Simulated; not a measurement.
# PdC6: from a guess to a relaxed structure, part 2 of 2

Aim: relax a trial structure of PdC6 and see where it ends.

DFT PBE, scalar-relativistic, plane waves, PAW. The steps go on from the part before.

### 4 Final relaxation

The end of the coarse run is made exact in the group found at a tolerance of 0.06 Å and reduced to its primitive cell.

The input, input.yaml:

```yaml
crystal:
  lattice:
    - [3.838635821, 0.0, 0.0]
    - [0.0, 3.838635821, 0.0]
    - [0.0, 0.0, 3.838635821]
  atoms:
    - { symbol: Pd, position: [0.0, 0.0, 0.0] }
    - { symbol: C, position: [0.1778873229, 0.5, 0.5] }
    - { symbol: C, position: [0.5, 0.1778873229, 0.5] }
    - { symbol: C, position: [0.8221126771, 0.5, 0.5] }
    - { symbol: C, position: [0.5, 0.8221126771, 0.5] }
    - { symbol: C, position: [0.5, 0.5, 0.1778873229] }
    - { symbol: C, position: [0.5, 0.5, 0.8221126771] }
basis:
  ecutwfc: 420
kpoints:
  mp_grid: { grid: [10, 10, 10] }
hamiltonian:
  xc: pbe
scf:
  occupations: { method: gaussian, width: 0.1 }
output:
  forces: true
  stress: true
  eigenvalues: true
  write_density: true
  write_potential: true
  elf: true
  volumetric_format: npy
relax:
  adjacent_minimum: "off"
  f_tol: 0.01
  max_steps: 80
  cell: { stress_tol: 0.05 }
```

Launch:

```
$ dft run input.yaml --threads 1 --pin off --max-ram 2048MiB --backend cpu --events-out ev --progress --plain --runs-dir out
```

Log:

```text
Warning: RAYON_NUM_THREADS=1 ignored (pool sized by the plan → 1); use --threads N
Engine: dft, aarch64-unknown-linux-gnu
Pseudopotentials: kind: paw
Pseudopotential: Pd, paw, valence charge 18, recommended cutoff 420 eV (normal), Pd.paw
Pseudopotential: C, paw, valence charge 4, recommended cutoff 420 eV (normal), C.paw
Functional definition: PBE
  parameter kappa = 0.804
  parameter beta = 0.06672455060314922
  exchange = pbe_x(kappa = kappa, mu = beta*pi^2/3)
  correlation = pbe_c(beta = beta)
Crystal: 7 atoms, lattice volume = 56.563 Å³
Basis set: ecut = 420 eV, 1141 PW (Γ), exchange–correlation on 54×54×54 points (8 copies of the dense FFT grid, shifted against one another)
Bands: 28, of which v1, the nominal top of the filled ones, is band 21 counted from 1 (20 counted from 0)
Symmetry: 48 space group operations
Space group: Pm-3m (ITA 221), of the structure as read, at distance tolerance 3.8e-5 Å
k-points: 56 of 1000
Non-local potential: Pd, projectors of the file, l = 0: 2, l = 1: 2, l = 2: 2, l = 3: 1
Non-local potential: C, projectors of the file, l = 0: 2, l = 1: 2, l = 2: 1
PAW form: soft (Blöchl's): semilocal exchange-correlation on the pseudo side does not see the compensation charge
PAW one-centre angular grid: Pd, 590 points (default); XC on 64 Gauss nodes
PAW one-centre angular grid: C, 110 points (default); XC on 64 Gauss nodes
Initial density: superposition of atomic densities (neutral atoms: chi_scale 0, normalization atom), corrected by the library's trained network
Initial wavefunctions: pseudopotential atomic-orbital guess
Functional: x = pbe(κ = 0.804, μ = 0.2195149727645171), c = pbe(β = 0.06672455060314922)
SCF iter   1: F=—  HF=-8460.946611 eV  |F-HF|=—  |Δ(HF+E_count)|=         —  Δρ=3.41e-2  dr2=8.79e-1  ethr=1.77e-3  ⟨swp⟩=5.6  Hψ=6427  notcnv=0
preconditioner: auto → Kerker (q_TF=auto, 2.596 Å⁻¹)  [metal: Δε(μ)=0.025 eV  Ē_g=11.140 eV  σ=0.100 eV  W_gap=0.14  n_scr=18 (ndim 8)  ℏωp=28.8 eV  f_vac=0.000  D(μ)=1.92/eV (n_scr^D=18)]
SCF iter   2: F=—  HF=-8460.795400 eV  |F-HF|=—  |Δ(HF+E_count)|=   1.51e-1  Δρ=1.15e-2  dr2=4.53e-2  ethr=1.77e-3  ⟨swp⟩=2.0  Hψ=2595  notcnv=0  defer=51
SCF iter   3: F=—  HF=-8460.789784 eV  |F-HF|=—  |Δ(HF+E_count)|=   5.62e-3  Δρ=5.79e-3  dr2=1.23e-2  ethr=1.08e-4  ⟨swp⟩=2.0  Hψ=1769  notcnv=0  defer=62
SCF iter   4: F=—  HF=-8460.787106 eV  |F-HF|=—  |Δ(HF+E_count)|=   2.68e-3  Δρ=1.12e-3  dr2=1.16e-3  ethr=2.93e-5  ⟨swp⟩=2.9  Hψ=2813  notcnv=0  defer=62
SCF iter   5: F=—  HF=-8460.787007 eV  |F-HF|=—  |Δ(HF+E_count)|=   9.95e-5  Δρ=3.06e-4  dr2=5.08e-5  ethr=2.75e-6  ⟨swp⟩=2.7  Hψ=2385  notcnv=0  defer=62
SCF iter   6: F=—  HF=-8460.786947 eV  |F-HF|=—  |Δ(HF+E_count)|=   5.99e-5  Δρ=1.08e-4  dr2=7.95e-6  ethr=1.21e-7  ⟨swp⟩=2.2  Hψ=2701  notcnv=0  defer=67
SCF iter   7: F=—  HF=-8460.786947 eV  |F-HF|=—  |Δ(HF+E_count)|=   3.26e-7  Δρ=1.66e-5  dr2=1.56e-7  ethr=1.89e-8  ⟨swp⟩=2.0  Hψ=1873  notcnv=0  defer=67
SCF iter   8: F=-8460.786947 eV  HF=-8460.786947 eV  |F-HF|=1.02e-8  |Δ(HF+E_count)|=   5.00e-8  Δρ=4.27e-6  dr2=1.41e-8  ethr=2.38e-10  ⟨swp⟩=12.7  Hψ=9765  notcnv=0
SCF 1 converged in 8 iterations: F = -8460.786947 eV  dr2 = 1.41e-8
relax step   1: F+E_penalty+E_count = -8460.78694738 eV  Δ(F+E_penalty+E_count) = +0.000e0 eV  max|allowed force component| = 4.282e-1 eV/Å  Δτ_max = 0.0000 Å  P = +0.245 GPa  Ω = 56.563 Å³  (8 SCF iters, dr2 threshold 1.00e-7 eV, accepted)
Crystal: 7 atoms, lattice volume = 56.612 Å³
Initial density: handed on by an earlier stage of this run
Initial wavefunctions: those handed on with the density
iter 1 solved again at ethr=2.29e-6 eV; its pass at ethr=3.10e-3 eV (dr2=9.62e-4 eV) is discarded
SCF iter   1: F=—  HF=-8460.790984 eV  |F-HF|=—  |Δ(HF+E_count)|=         —  Δρ=1.24e-3  dr2=9.82e-4  ethr=2.29e-6  ⟨swp⟩=1.6  Hψ=7116  notcnv=0
preconditioner: auto → Kerker (q_TF=auto, 2.596 Å⁻¹)  [metal: Δε(μ)=0.009 eV  Ē_g=11.013 eV  σ=0.100 eV  W_gap=0.05  n_scr=18 (ndim 8)  ℏωp=28.8 eV  f_vac=0.000  D(μ)=2.06/eV (n_scr^D=18)]
SCF iter   2: F=—  HF=-8460.790789 eV  |F-HF|=—  |Δ(HF+E_count)|=   1.95e-4  Δρ=6.80e-4  dr2=3.14e-4  ethr=2.29e-6  ⟨swp⟩=1.0  Hψ=1568  notcnv=0
SCF iter   3: F=—  HF=-8460.790629 eV  |F-HF|=—  |Δ(HF+E_count)|=   1.61e-4  Δρ=7.40e-5  dr2=7.09e-6  ethr=7.48e-7  ⟨swp⟩=2.2  Hψ=2267  notcnv=0
SCF iter   4: F=—  HF=-8460.790628 eV  |F-HF|=—  |Δ(HF+E_count)|=   8.38e-7  Δρ=3.06e-5  dr2=7.14e-7  ethr=1.69e-8  ⟨swp⟩=1.9  Hψ=2050  notcnv=0
iter 5 did not close the SCF: its close was put off for the readings that it lacked (scf_convergence_deferred on its scf_iter line)
SCF iter   5: F=-8460.790628 eV  HF=-8460.790628 eV  |F-HF|=4.31e-9  |Δ(HF+E_count)|=   1.17e-7  Δρ=5.29e-6  dr2=2.16e-8  ethr=1.70e-9  ⟨swp⟩=2.6  Hψ=2739  notcnv=0
SCF iter   6: F=-8460.790628 eV  HF=-8460.790628 eV  |F-HF|=3.17e-10  |Δ(HF+E_count)|=   4.18e-9  Δρ=1.43e-6  dr2=1.39e-9  ethr=5.13e-11  ⟨swp⟩=5.8  Hψ=8953  notcnv=0
SCF 2 converged in 6 iterations: F = -8460.790628 eV  dr2 = 1.39e-9
relax step   2: F+E_penalty+E_count = -8460.79062759 eV  Δ(F+E_penalty+E_count) = -3.680e-3 eV  max|allowed force component| = 2.366e-1 eV/Å  Δτ_max = 0.0020 Å  P = -0.335 GPa  Ω = 56.612 Å³  energy of the carried Pulay correction = -1.929e-4 eV  (6 SCF iters, dr2 threshold 7.00e-7 eV, accepted)
Crystal: 7 atoms, lattice volume = 56.454 Å³
iter 1 solved again at ethr=1.51e-6 eV; its pass at ethr=3.10e-3 eV (dr2=6.33e-4 eV) is discarded
SCF iter   1: F=—  HF=-8460.793785 eV  |F-HF|=—  |Δ(HF+E_count)|=         —  Δρ=1.20e-3  dr2=6.40e-4  ethr=1.51e-6  ⟨swp⟩=2.3  Hψ=7803  notcnv=0
preconditioner: auto → Kerker (q_TF=auto, 2.597 Å⁻¹)  [metal: Δε(μ)=0.027 eV  Ē_g=11.055 eV  σ=0.100 eV  W_gap=0.15  n_scr=18 (ndim 8)  ℏωp=28.8 eV  f_vac=0.000  D(μ)=2.05/eV (n_scr^D=18)]
SCF iter   2: F=—  HF=-8460.793575 eV  |F-HF|=—  |Δ(HF+E_count)|=   2.11e-4  Δρ=6.66e-4  dr2=2.04e-4  ethr=1.51e-6  ⟨swp⟩=1.0  Hψ=1568  notcnv=0
iter 3 did not close the SCF: its close was put off for the readings that it lacked (scf_convergence_deferred on its scf_iter line)
SCF iter   3: F=-8460.793493 eV  HF=-8460.793493 eV  |F-HF|=1.22e-7  |Δ(HF+E_count)|=   8.17e-5  Δρ=4.20e-5  dr2=6.11e-7  ethr=4.86e-7  ⟨swp⟩=2.0  Hψ=2325  notcnv=0
iter 4 did not close the SCF: its close was put off for the readings that it lacked (scf_convergence_deferred on its scf_iter line)
SCF iter   4: F=-8460.793493 eV  HF=-8460.793493 eV  |F-HF|=1.79e-8  |Δ(HF+E_count)|=   1.94e-7  Δρ=1.57e-5  dr2=7.18e-8  ethr=1.45e-9  ⟨swp⟩=2.0  Hψ=2435  notcnv=0
iter 5 did not close the SCF: its close was put off for the readings that it lacked (scf_convergence_deferred on its scf_iter line)
SCF iter   5: F=-8460.793493 eV  HF=-8460.793493 eV  |F-HF|=2.91e-11  |Δ(HF+E_count)|=   2.40e-8  Δρ=1.85e-6  dr2=1.91e-9  ethr=1.71e-10  ⟨swp⟩=2.6  Hψ=2551  notcnv=0
SCF iter   6: F=-8460.793493 eV  HF=-8460.793493 eV  |F-HF|=4.73e-11  |Δ(HF+E_count)|=   1.03e-9  Δρ=3.84e-7  dr2=1.03e-10  ethr=4.55e-12  ⟨swp⟩=5.1  Hψ=8287  notcnv=0
SCF 3 converged in 6 iterations: F = -8460.793493 eV  dr2 = 1.03e-10
relax step   3: F+E_penalty+E_count = -8460.79349349 eV  Δ(F+E_penalty+E_count) = -2.866e-3 eV  max|allowed force component| = 3.326e-3 eV/Å  Δτ_max = 0.0028 Å  P = -0.086 GPa  Ω = 56.454 Å³  energy of the carried Pulay correction = +4.314e-4 eV  (6 SCF iters, dr2 threshold 7.00e-7 eV, accepted)
Crystal: 7 atoms, lattice volume = 56.432 Å³
iter 1 solved again at ethr=1.30e-8 eV; its pass at ethr=3.10e-3 eV (dr2=5.47e-6 eV) is discarded
SCF iter   1: F=—  HF=-8460.793636 eV  |F-HF|=—  |Δ(HF+E_count)|=         —  Δρ=7.29e-5  dr2=5.40e-6  ethr=1.30e-8  ⟨swp⟩=2.6  Hψ=8198  notcnv=0
preconditioner: auto → Kerker (q_TF=auto, 2.597 Å⁻¹)  [metal: Δε(μ)=0.026 eV  Ē_g=11.060 eV  σ=0.100 eV  W_gap=0.15  n_scr=18 (ndim 8)  ℏωp=28.8 eV  f_vac=0.000  D(μ)=2.05/eV (n_scr^D=18)]
SCF iter   2: F=—  HF=-8460.793587 eV  |F-HF|=—  |Δ(HF+E_count)|=   4.93e-5  Δρ=4.27e-5  dr2=2.08e-6  ethr=1.29e-8  ⟨swp⟩=1.0  Hψ=1568  notcnv=0
SCF iter   3: F=—  HF=-8460.793586 eV  |F-HF|=—  |Δ(HF+E_count)|=   5.10e-7  Δρ=6.42e-6  dr2=3.81e-8  ethr=4.95e-9  ⟨swp⟩=2.4  Hψ=2286  notcnv=0
iter 4 did not close the SCF: its close was put off for the readings that it lacked (scf_convergence_deferred on its scf_iter line)
SCF iter   4: F=-8460.793586 eV  HF=-8460.793586 eV  |F-HF|=2.47e-10  |Δ(HF+E_count)|=   3.37e-9  Δρ=2.24e-6  dr2=2.30e-9  ethr=9.08e-11  ⟨swp⟩=2.5  Hψ=2464  notcnv=0
iter 5 did not close the SCF: its close was put off for the readings that it lacked (scf_convergence_deferred on its scf_iter line)
SCF iter   5: F=-8460.793586 eV  HF=-8460.793586 eV  |F-HF|=2.55e-11  |Δ(HF+E_count)|=  9.09e-11  Δρ=4.63e-7  dr2=1.19e-10  ethr=5.49e-12  ⟨swp⟩=2.7  Hψ=2780  notcnv=0
SCF iter   6: F=-8460.793586 eV  HF=-8460.793586 eV  |F-HF|=0.00e0  |Δ(HF+E_count)|=  5.09e-11  Δρ=1.34e-7  dr2=1.23e-11  ethr=1.00e-12  ⟨swp⟩=4.9  Hψ=7030  notcnv=0
SCF 4 converged in 6 iterations: F = -8460.793586 eV  dr2 = 1.23e-11
relax step   4: F+E_penalty+E_count = -8460.79358645 eV  Δ(F+E_penalty+E_count) = -9.297e-5 eV  max|allowed force component| = 2.498e-5 eV/Å  Δτ_max = 0.0001 Å  P = +0.003 GPa  Ω = 56.432 Å³  energy of the carried Pulay correction = +5.179e-4 eV  (6 SCF iters, accepted)
Initial wavefunctions: pseudopotential atomic-orbital guess (no wavefunctions were taken with the density)
iter 1 solved again at ethr=2.47e-7 eV; its pass at ethr=3.10e-3 eV (dr2=1.04e-4 eV) is discarded
SCF iter   1: F=—  HF=-8460.793115 eV  |F-HF|=—  |Δ(HF+E_count)|=         —  Δρ=1.60e-5  dr2=2.35e-8  ethr=2.47e-7  ⟨swp⟩=3.6  Hψ=10201  notcnv=0
eigensolver tolerance schedule: the retry pair's looser diagonalisation over-reported the residual by 4409.83 of it (diagonalisation noise at 0.54 of the residual, at the tolerance the schedule requests for it); recorded, not acted on — ethr = c·dr2/N_el stays at c = 1.0e-1
SCF iter   2: F=—  HF=-8460.793063 eV  |F-HF|=—  |Δ(HF+E_count)|=   5.22e-5  Δρ=8.44e-6  dr2=6.18e-9  ethr=5.60e-11  ⟨swp⟩=3.1  Hψ=3386  notcnv=0
SCF iter   3: F=—  HF=-8460.793063 eV  |F-HF|=—  |Δ(HF+E_count)|=   1.13e-8  Δρ=9.13e-7  dr2=1.14e-10  ethr=1.47e-11  ⟨swp⟩=2.0  Hψ=2465  notcnv=0
iter 4 did not close the SCF: its close was put off for the readings that it lacked (scf_convergence_deferred on its scf_iter line)
SCF iter   4: F=-8460.793063 eV  HF=-8460.793063 eV  |F-HF|=1.09e-11  |Δ(HF+E_count)|=  1.44e-10  Δρ=2.43e-7  dr2=8.05e-12  ethr=1.00e-12  ⟨swp⟩=1.0  Hψ=1568  notcnv=0
iter 5 did not close the SCF: its close was put off for the readings that it lacked (scf_convergence_deferred on its scf_iter line)
SCF iter   5: F=-8460.793063 eV  HF=-8460.793063 eV  |F-HF|=0.00e0  |Δ(HF+E_count)|=  9.09e-12  Δρ=7.06e-8  dr2=1.32e-12  ethr=1.00e-12  ⟨swp⟩=1.0  Hψ=1568  notcnv=0
iter 6 did not close the SCF: its close was put off for the readings that it lacked (scf_convergence_deferred on its scf_iter line)
SCF iter   6: F=-8460.793063 eV  HF=-8460.793063 eV  |F-HF|=1.82e-12  |Δ(HF+E_count)|=  1.82e-12  Δρ=1.35e-8  dr2=6.96e-14  ethr=1.00e-12  ⟨swp⟩=1.0  Hψ=1568  notcnv=0
iter 7 did not close the SCF: its close was put off for the readings that it lacked (scf_convergence_deferred on its scf_iter line)
SCF iter   7: F=-8460.793063 eV  HF=-8460.793063 eV  |F-HF|=3.64e-12  |Δ(HF+E_count)|=  1.82e-12  Δρ=3.89e-9  dr2=8.46e-15  ethr=1.00e-12  ⟨swp⟩=1.0  Hψ=1568  notcnv=0
SCF iter   8: F=-8460.793063 eV  HF=-8460.793063 eV  |F-HF|=1.82e-12  |Δ(HF+E_count)|=  1.82e-12  Δρ=1.26e-9  dr2=7.00e-16  ethr=1.00e-12  ⟨swp⟩=2.9  Hψ=4444  notcnv=0
SCF 5 converged in 8 iterations: F = -8460.793063 eV  dr2 = 7.00e-16
relax step   5: F+E_penalty+E_count = -8460.79306320 eV  Δ(F+E_penalty+E_count) = +5.233e-4 eV  max|allowed force component| = 5.257e-5 eV/Å  Δτ_max = 0.0000 Å  P = -0.007 GPa  Ω = 56.432 Å³  stress off target by 7.02e-3 GPa  SCF on the basis re-selected at this cell (its energy is not comparable with the rows above)  (8 SCF iters)
basis re-selected at this cell: Δ(F+E_penalty+E_count) = +5.233e-4 eV, ΔP = -0.010 GPa vs the last step (what re-selecting the basis moved, of the pressure what is left beyond the Pulay correction that the steps carried, after the strain that the cell walked since its last selection, with what the two solves' SCF thresholds leave and, on support functions, any second-order correction that the steps lacked; it is no measure of the basis error at this ecutwfc). This SCF's stress stands 7.02e-3 GPa from its target on what of the cell is left free (relax.cell.stress_tol is 5.00e-2 GPa) and its largest allowed force component is 5.26e-5 eV/Å (relax.f_tol is 1.00e-2 eV/Å): within both
SCF converged after 8 iterations
Free energy (F): -8460.793063 eV
Harris-Foulkes:  -8460.793063 eV  (|F-HF|=1.82e-12)
Internal energy: -8460.782796 eV  (E = F + TS)
E sigma→0 (E₀):  -8460.787930 eV
Entropy (-TS):   -0.010267 eV (-1.467 meV/atom)
Fermi energy:    14.229792 eV
--- Per-component energies (eV) ---
  E_band       = -137.419279
  E_kinetic    = 1057.014270
  E_local      = -2740.075022  (includes V_loc(G=0)·N_el)
  E_nonlocal   = 380.275644
  E_hartree    = 1050.795899
  E_xc         = -452.292657
  E_vxc        = -563.107744  (∫ρ·V_xc dr)
  E_paw        = -4347.865245  (= ΣΔE_a)
  E_vpaw       = -373.118502  (= ΣTr[D̂ρ^β])
  E_aug_tail   = 0.000274  (compensation charges beyond the density's cutoff)
  E_ewald      = -3408.635959
  E_smearing   = -0.010267  (= −TS)
  E_closure    = 0.000000  (closes the sum)
  Σ components = -8460.793063   (vs F -8460.793063, Δ=0.00e0)
--- Forces (eV/Å), atoms counted from 1 ---
  atom   1  Pd     0.00000000    -0.00000000     0.00000000
  atom   2  C     -0.00005257     0.00000000    -0.00000000
  atom   3  C      0.00000000    -0.00005257     0.00000000
  atom   4  C      0.00005257    -0.00000000    -0.00000000
  atom   5  C     -0.00000000     0.00005257    -0.00000000
  atom   6  C      0.00000000    -0.00000000    -0.00005257
  atom   7  C     -0.00000000     0.00000000     0.00005257
  max |Σ_I F_I| component: 2.08e-17 eV/Å
--- Stress (GPa, compression-positive) ---
       -0.007016      -0.000000       0.000000
       -0.000000      -0.007016       0.000000
        0.000000       0.000000      -0.007016
  P = ⅓ Tr σ = -0.0070 GPa (-0.070 kbar)
--- Band table (eV; the first three rows and the last of 56) ---
  k-point 0: bands = ["-69.0185", "-34.8649", "-34.8649", "-34.8649", "-8.4459", "-0.4368", "-0.4368", "0.5292", "0.9077", "0.9077", "0.9077", "9.4480", "9.4480", "9.4480", "11.1306", "11.1306", "11.1306", "11.9182", "11.9182", "12.9282", "12.9282", "12.9282", "14.9128", "15.1260", "15.1260", "15.1260", "19.4049", "19.4049"]
  k-point 1: bands = ["-69.0184", "-34.8653", "-34.8648", "-34.8648", "-8.4036", "-0.9720", "-0.4246", "0.2995", "0.9482", "0.9482", "1.7535", "8.9166", "8.9166", "9.4833", "10.6939", "11.6422", "11.6422", "11.9682", "12.3570", "12.7342", "12.7342", "12.8705", "14.2472", "15.5531", "15.5531", "15.8998", "19.1274", "19.4332"]
  k-point 2: bands = ["-69.0184", "-34.8664", "-34.8647", "-34.8647", "-8.2863", "-1.8674", "-0.3926", "0.2817", "1.0592", "1.0592", "2.8826", "8.0509", "8.0509", "9.5798", "10.0797", "12.0411", "12.0411", "12.1003", "12.7143", "12.8263", "12.8263", "12.9699", "13.6833", "16.5447", "16.5447", "16.7696", "18.3873", "19.5069"]
  k-point 55: bands = ["-69.0181", "-34.8684", "-34.8684", "-34.8684", "-6.8594", "-2.8000", "-2.8000", "-2.8000", "4.3601", "4.3601", "4.3601", "6.1025", "6.1025", "6.1025", "12.6407", "12.6407", "12.6407", "12.7478", "12.7478", "15.1639", "15.4339", "15.4339", "15.4339", "15.6681", "15.6681", "18.2160", "18.2160", "18.2160"]
--- Relaxed structure (4 steps of the walk, 4 accepted, 1 SCFs on fresh bases) ---
  F+E_penalty+E_count = -8460.79306320 eV   max|allowed force component| = 5.257e-5 eV/Å   (the final SCF, on the basis selected at the relaxed cell)
  cell:  # Å, volume = 56.4319 Å³
    - [3.8356722814069997, 9.629649721936178e-35, 0.0]
    - [-1.0592614694129797e-33, 3.8356722814069997, -2.0061770254033706e-36]
    - [0.0, 0.0, 3.8356722814069997]
  atoms:
    - { symbol: Pd, position: [-4.034923651612092e-20, -4.135796742902504e-20, -1.714842551935185e-20] }
    - { symbol: C, position: [0.17914960633369717, 0.5, 0.5] }
    - { symbol: C, position: [0.5, 0.17914960633369717, 0.5] }
    - { symbol: C, position: [0.820850393666303, 0.5, 0.5] }
    - { symbol: C, position: [0.5, 0.820850393666303, 0.5] }
    - { symbol: C, position: [0.5, 0.5, 0.17914960633369717] }
    - { symbol: C, position: [0.5, 0.5, 0.820850393666303] }
```

It took 27 s on 1 thread of Arm Neoverse V2, shared host; peak memory 0.36 GiB.

The steps of the relaxation:

```csv
step,E - E(step 1) (eV/cell),largest force component (eV/Å),pressure (GPa),volume (Å³)
1,0.0000,0.4282,0.24,56.56
2,-0.0037,0.2366,-0.33,56.61
3,-0.0065,0.0033,-0.09,56.45
4,-0.0066,0.0000,0.00,56.43
5,-0.0061,0.0001,-0.01,56.43
```

Step 1 is the start. Step 5 repeats the geometry before it on a plane-wave basis chosen anew for that cell, so its energy need not be comparable with the rows above.

|  | before | after | change |
| --- | --- | --- | --- |
| a (Å) | 3.839 | 3.836 | -0.1 % |
| b (Å) | 3.839 | 3.836 | -0.1 % |
| c (Å) | 3.839 | 3.836 | -0.1 % |
| volume (Å³/atom) | 8.08 | 8.06 | -0.2 % |
| shortest distance (Å) | 1.366 | 1.374 | +0.6 % |
| space group (0.01 Å) | Pm-3m | Pm-3m | same |

Forces and stress were held to the start's 48 operations: a distortion of lower symmetry was not tested.

Density in a lattice plane of the grid's cell (edges 3.84 and 3.84 Å, at 0.500 of the third edge), which holds C.

Values in e/Å³, 12 rows by 12 columns:
```
0.07 0.08 0.13 0.29 0.80 1.61 2.06 1.61 0.80 0.29 0.13 0.08
0.12 0.13 0.20 0.38 0.94 1.62 1.76 1.62 0.94 0.38 0.20 0.13
0.26 0.29 0.38 0.56 1.00 1.50 1.57 1.50 1.00 0.56 0.38 0.29
0.71 0.80 0.94 1.00 0.99 1.05 1.08 1.05 0.99 1.00 0.94 0.80
1.51 1.61 1.62 1.50 1.05 0.69 0.56 0.69 1.05 1.50 1.62 1.61
2.07 2.06 1.76 1.57 1.08 0.56 0.39 0.56 1.08 1.57 1.76 2.06
1.51 1.61 1.62 1.50 1.05 0.69 0.56 0.69 1.05 1.50 1.62 1.61
0.71 0.80 0.94 1.00 0.99 1.05 1.08 1.05 0.99 1.00 0.94 0.80
0.26 0.29 0.38 0.56 1.00 1.50 1.57 1.50 1.00 0.56 0.38 0.29
0.12 0.13 0.20 0.38 0.94 1.62 1.76 1.62 0.94 0.38 0.20 0.13
0.07 0.08 0.13 0.29 0.80 1.61 2.06 1.61 0.80 0.29 0.13 0.08
0.07 0.07 0.12 0.26 0.71 1.51 2.07 1.51 0.71 0.26 0.12 0.07
```
Columns run along the first of these edges and rows up along the second, over one cell in 12 and 12 even steps from the bottom left corner. Atoms in the plane (fractional): C at (0.18, 0.50), C at (0.82, 0.50), C at (0.50, 0.18), C at (0.50, 0.82).

ELF in the same plane.

Ten even steps from '0' (0.01) to '9' (0.88):
```
000012467899999876421000
000012467765456776421000
000113567631013676531100
112234577630003677543221
444456778752125787765444
666777888875457888877766
888777888765456788877788
997645677543234577654679
996311355421012455311369
996200144320002344100269
996311355421012455311369
997645677543234577654679
888777888765456788877788
666777888875457888877766
444456778752125787765444
112234577630003677543221
000113567631013676531100
000012467765456776421000
000012467899999876421000
000012468999999986421000
```
Columns run along the first of these edges and rows up along the second, over one cell in 24 and 20 even steps from the bottom left corner. Atoms in the plane (fractional): C at (0.18, 0.50), C at (0.82, 0.50), C at (0.50, 0.18), C at (0.50, 0.82).

Both are smooth fields of the valence electrons: close to the nuclei they are not physical.

Outside the cores ELF peaks at 0.88 on the C–C line, 0.7 Å from C.

### 5 What came out

The summary covers parts 1 to 2. Changes of volume or cell count from the first structure of part 1.

```
                              quantity                                                                      value
symmetry at the end (tolerance 0.05 Å)                                                space group Pm-3m (No. 221)
                     conventional cell  a = 3.836 Å, b = 3.836 Å, c = 3.836 Å, α = 90.00°, β = 90.00°, γ = 90.00°
                                volume                                                               8.06 Å³/atom
              energy over the elements                                                              +2.53 eV/atom
                       gap on the mesh                                                               none (metal)
```

**Reading.** The space group Pm-3m (No. 221) is kept, and the volume per atom shrinks by 35.7 % from the first guess. With a positive formation energy it can't be a ground state. No finished test with a distortion of lower symmetry is shown, so the end may be a saddle point.
